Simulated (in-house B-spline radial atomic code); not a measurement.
**Fl⁺: a test of the first knot**

Aim: see how the result and the number of iterations for Fl⁺ depend on the first knot.

Program: in-house B-spline radial atomic code version 1. Level of theory: non-relativistic LDA (Slater, VWN5), spin-polarised, spherical fractional occupations, point nucleus, basis-set limit. These are calculated values, not measurements, unless marked.

### 1 The atom as given

* element: flerovium (Z = 114)
* charge: +1
* electrons: 113
* configuration: [Rn] 5f14 6d10 7s2 7p1
* Hamiltonian: non-relativistic
* nucleus: point

Outer shells as boxes (Hund's rule):

[Rn] 5f14 6d10 7s2 7p1
```
[Rn] core
5f [↑↓][↑↓][↑↓][↑↓][↑↓][↑↓][↑↓]
6d [↑↓][↑↓][↑↓][↑↓][↑↓]
7s [↑↓]
7p [↑ ][  ][  ]
```

Where spins are not typed, each open shell is filled with up spins first.

A run counts as converged when the orbital gradient is under the tolerance times 114 hartree (or under the basis's noise floor) and the energy moved by less than 1e-8 hartree times the root of its size. Energy differences under 1e-04 hartree are noise.

Settings of the run:

```ini
Z = 114
electrons = 113.0
configuration = [Rn] 5f14 6d10 7s2 7p1
hamiltonian = nr
method = lda,vwn
spin_polarised = True
knot_spacing = 0.22
spline_order = 8
gauss_points = 12
box_radius = 35.29
max_iterations = 70
damping = 0.5
damped_steps = 3
diis_vectors = 10
tolerance = 1e-08
start = Thomas-Fermi
```

This reference run was done before. Its total energy is -42683.821664 hartree, and its levels are (the highest eight at most):

```csv
orbital,occupation,energy (eV),<r> (bohr)
6s down,1,-103.33,1.110
6p up,3,-75.115,1.195
6p down,3,-75.077,1.194
6d up,5,-30.025,1.487
6d down,5,-29.924,1.482
7s up,1,-15.373,2.775
7s down,1,-14.858,2.766
7p up,1,-9.851,3.315
```

### 2 First knot 8.77e-07

Settings: those of step 1 with these lines changed.

```diff
@@ -10,2 +10,3 @@
 box_radius = 35.29
+first_knot = 8.77e-07
 max_iterations = 70
```

The run is started by

```
python run_scf.py task.json out
```

One command runs all members of the session, one after another, from task.json.

From the run's result record (rounded, not every field):

```text
status: converged
scf [iteration, energy, orbital gradient]:
  - [1, -42673.2822657, 1.34]
  - [2, -42672.4056533, 0.631]
  - [3, -42683.8063228, 0.0256]
  - [4, -42683.8198614, 0.00847]
  - [5, -42683.8214998, 0.00308]
  - [6, -42683.8216255, 0.000974]
  - [7, -42683.8216609, 0.00014]
  - [8, -42683.8216612, 3.27e-05]
energy [hartree]: {"total": -42683.8216612, "kinetic": 42674.5147502, "nuclear": -101095.764389, "coulomb": 16341.6325322, "xc": -604.204554474}
orbitals [hartree, bohr; first row names the columns]:
  - ["name", "occ", "eps", "<r>"]
  - ["1s up", 1.0, -5759.7506, 0.01325]
  - ["1s down", 1.0, -5759.7503, 0.01325]
  - ["2s up", 1.0, -1044.2138, 0.055026]
  - ["2s down", 1.0, -1044.2137, 0.055026]
  - ["2p up", 3.0, -1017.5218, 0.046281]
  - ["2p down", 3.0, -1017.5216, 0.046281]
  - ["3s up", 1.0, -283.47862, 0.13482]
  - ["3s down", 1.0, -283.47849, 0.13482]
  - ["3p up", 3.0, -269.74681, 0.12719]
  - ["3p down", 3.0, -269.74665, 0.12719]
  - ["3d up", 5.0, -243.98481, 0.1093]
  - ["3d down", 5.0, -243.98467, 0.1093]
  - ["4s up", 1.0, -81.163556, 0.27755]
  - ["4s down", 1.0, -81.163341, 0.27755]
  - ["4p up", 3.0, -74.348786, 0.27422]
  - ["4p down", 3.0, -74.348562, 0.27422]
  - ["4d up", 5.0, -61.498747, 0.26495]
  - ["4d down", 5.0, -61.498532, 0.26495]
  - ["5s up", 1.0, -20.553531, 0.53913]
  - ["5s down", 1.0, -20.553134, 0.53913]
  - ["5p up", 3.0, -17.536121, 0.55063]
  - ["5p down", 3.0, -17.535701, 0.55063]
  - ["4f up", 7.0, -43.355014, 0.24313]
  - ["4f down", 7.0, -43.354815, 0.24313]
  - ["5d up", 5.0, -12.023913, 0.57771]
  - ["5d down", 5.0, -12.023445, 0.5777]
  - ["6s up", 1.0, -3.7984319, 1.11]
  - ["6s down", 1.0, -3.797281, 1.1098]
  - ["6p up", 3.0, -2.7605313, 1.1948]
  - ["6p down", 3.0, -2.7591232, 1.1943]
  - ["5f up", 7.0, -4.8981295, 0.64624]
  - ["5f down", 7.0, -4.897541, 0.64622]
  - ["6d up", 5.0, -1.1034924, 1.487]
  - ["6d down", 5.0, -1.099786, 1.4824]
  - ["7s up", 1.0, -0.56497297, 2.7751]
  - ["7s down", 1.0, -0.54604429, 2.7658]
  - ["7p up", 1.0, -0.36203977, 3.315]
sum_r [bohr^k]: {"-1": 886.805, "1": 63.08971, "2": 82.89504}
energy_minus_base [hartree]: 2.3434477e-06
```

Wall time 0.12 s (1 thread, shared host).

energy_minus_base is the energy less that of the reference run.

### 3 First knot 8.77e-06

Settings: those of step 2 with these lines changed.

```diff
@@ -10,3 +10,3 @@
 box_radius = 35.29
-first_knot = 8.77e-07
+first_knot = 8.77e-06
 max_iterations = 70
```

Main fields:

```text
status: converged
scf [iteration, energy, orbital gradient]:
  - [1, -42673.2820261, 1.3]
  - [2, -42672.4052007, 0.632]
  - [3, -42683.8063283, 0.0259]
  - [4, -42683.8198644, 0.0089]
  - [5, -42683.8215023, 0.00306]
  - [6, -42683.821628, 0.00098]
  - [7, -42683.8216635, 0.000144]
  - [8, -42683.8216637, 3.11e-05]
energy [hartree]: {"total": -42683.8216637, "kinetic": 42674.5146843, "nuclear": -101095.764259, "coulomb": 16341.6324668, "xc": -604.204555386}
orbitals [hartree, bohr; first row names the columns]:
  - ["name", "occ", "eps", "<r>"]
  - ["1s up", 1.0, -5759.7506, 0.01325]
  - ["1s down", 1.0, -5759.7503, 0.01325]
  - ["2s up", 1.0, -1044.2138, 0.055026]
  - ["2s down", 1.0, -1044.2137, 0.055026]
  - ["2p up", 3.0, -1017.5218, 0.046281]
  - ["2p down", 3.0, -1017.5216, 0.046281]
  - ["3s up", 1.0, -283.47862, 0.13482]
  - ["3s down", 1.0, -283.47849, 0.13482]
  - ["3p up", 3.0, -269.74681, 0.12719]
  - ["3p down", 3.0, -269.74665, 0.12719]
  - ["3d up", 5.0, -243.98481, 0.1093]
  - ["3d down", 5.0, -243.98467, 0.1093]
  - ["4s up", 1.0, -81.163557, 0.27755]
  - ["4s down", 1.0, -81.163342, 0.27755]
  - ["4p up", 3.0, -74.348787, 0.27422]
  - ["4p down", 3.0, -74.348562, 0.27422]
  - ["4d up", 5.0, -61.498748, 0.26495]
  - ["4d down", 5.0, -61.498532, 0.26495]
  - ["5s up", 1.0, -20.553532, 0.53913]
  - ["5s down", 1.0, -20.553134, 0.53913]
  - ["5p up", 3.0, -17.536121, 0.55063]
  - ["5p down", 3.0, -17.535702, 0.55063]
  - ["4f up", 7.0, -43.355014, 0.24313]
  - ["4f down", 7.0, -43.354816, 0.24313]
  - ["5d up", 5.0, -12.023914, 0.57771]
  - ["5d down", 5.0, -12.023445, 0.5777]
  - ["6s up", 1.0, -3.7984318, 1.11]
  - ["6s down", 1.0, -3.7972809, 1.1098]
  - ["6p up", 3.0, -2.7605313, 1.1948]
  - ["6p down", 3.0, -2.7591231, 1.1943]
  - ["5f up", 7.0, -4.89813, 0.64624]
  - ["5f down", 7.0, -4.8975415, 0.64622]
  - ["6d up", 5.0, -1.1034924, 1.487]
  - ["6d down", 5.0, -1.099786, 1.4824]
  - ["7s up", 1.0, -0.56497297, 2.7751]
  - ["7s down", 1.0, -0.54604429, 2.7658]
  - ["7p up", 1.0, -0.36203976, 3.315]
sum_r [bohr^k]: {"-1": 886.8049, "1": 63.08971, "2": 82.89504}
energy_minus_base [hartree]: -1.69144187e-07
```

Run time: 0.1 s. Hardware: 1 thread, shared host.

### 4 First knot 8.77e-05

Settings: those of step 3 with these lines changed.

```diff
@@ -10,3 +10,3 @@
 box_radius = 35.29
-first_knot = 8.77e-06
+first_knot = 8.77e-05
 max_iterations = 70
```

Main fields:

```text
status: converged
scf [iteration, energy, orbital gradient]:
  - [1, -42673.2821595, 1.33]
  - [2, -42672.4054313, 0.633]
  - [3, -42683.8063238, 0.025]
  - [4, -42683.8198612, 0.00843]
  - [5, -42683.8214994, 0.00305]
  - [6, -42683.8216251, 0.000988]
  - [7, -42683.8216605, 0.000141]
  - [8, -42683.8216608, 3.26e-05]
  - [9, -42683.8216608, 4.06e-06]
energy [hartree]: {"total": -42683.8216608, "kinetic": 42674.5217279, "nuclear": -101095.794638, "coulomb": 16341.6562056, "xc": -604.2049566}
orbitals [hartree, bohr; first row names the columns]:
  - ["name", "occ", "eps", "<r>"]
  - ["1s up", 1.0, -5759.7503, 0.01325]
  - ["1s down", 1.0, -5759.75, 0.01325]
  - ["2s up", 1.0, -1044.2135, 0.055026]
  - ["2s down", 1.0, -1044.2134, 0.055026]
  - ["2p up", 3.0, -1017.5216, 0.046281]
  - ["2p down", 3.0, -1017.5214, 0.046281]
  - ["3s up", 1.0, -283.47837, 0.13482]
  - ["3s down", 1.0, -283.47824, 0.13482]
  - ["3p up", 3.0, -269.74656, 0.12719]
  - ["3p down", 3.0, -269.7464, 0.12719]
  - ["3d up", 5.0, -243.98456, 0.1093]
  - ["3d down", 5.0, -243.98442, 0.1093]
  - ["4s up", 1.0, -81.163317, 0.27755]
  - ["4s down", 1.0, -81.163102, 0.27755]
  - ["4p up", 3.0, -74.348547, 0.27422]
  - ["4p down", 3.0, -74.348322, 0.27422]
  - ["4d up", 5.0, -61.498507, 0.26495]
  - ["4d down", 5.0, -61.498291, 0.26495]
  - ["5s up", 1.0, -20.553319, 0.53913]
  - ["5s down", 1.0, -20.552921, 0.53913]
  - ["5p up", 3.0, -17.535909, 0.55063]
  - ["5p down", 3.0, -17.53549, 0.55063]
  - ["4f up", 7.0, -43.354772, 0.24313]
  - ["4f down", 7.0, -43.354574, 0.24313]
  - ["5d up", 5.0, -12.023705, 0.57771]
  - ["5d down", 5.0, -12.023237, 0.5777]
  - ["6s up", 1.0, -3.7982926, 1.11]
  - ["6s down", 1.0, -3.7971412, 1.1098]
  - ["6p up", 3.0, -2.760402, 1.1948]
  - ["6p down", 3.0, -2.7589933, 1.1942]
  - ["5f up", 7.0, -4.8979302, 0.64624]
  - ["5f down", 7.0, -4.8973416, 0.64622]
  - ["6d up", 5.0, -1.1033918, 1.4869]
  - ["6d down", 5.0, -1.0996847, 1.4824]
  - ["7s up", 1.0, -0.56493976, 2.775]
  - ["7s down", 1.0, -0.54600999, 2.7657]
  - ["7p up", 1.0, -0.36201626, 3.3149]
sum_r [bohr^k]: {"-1": 886.8052, "1": 63.08908, "2": 82.89202}
energy_minus_base [hartree]: 2.74486229e-06
```

Wall time 0.1 s (1 thread, shared host).

(Part 1 of 2 ends here.)
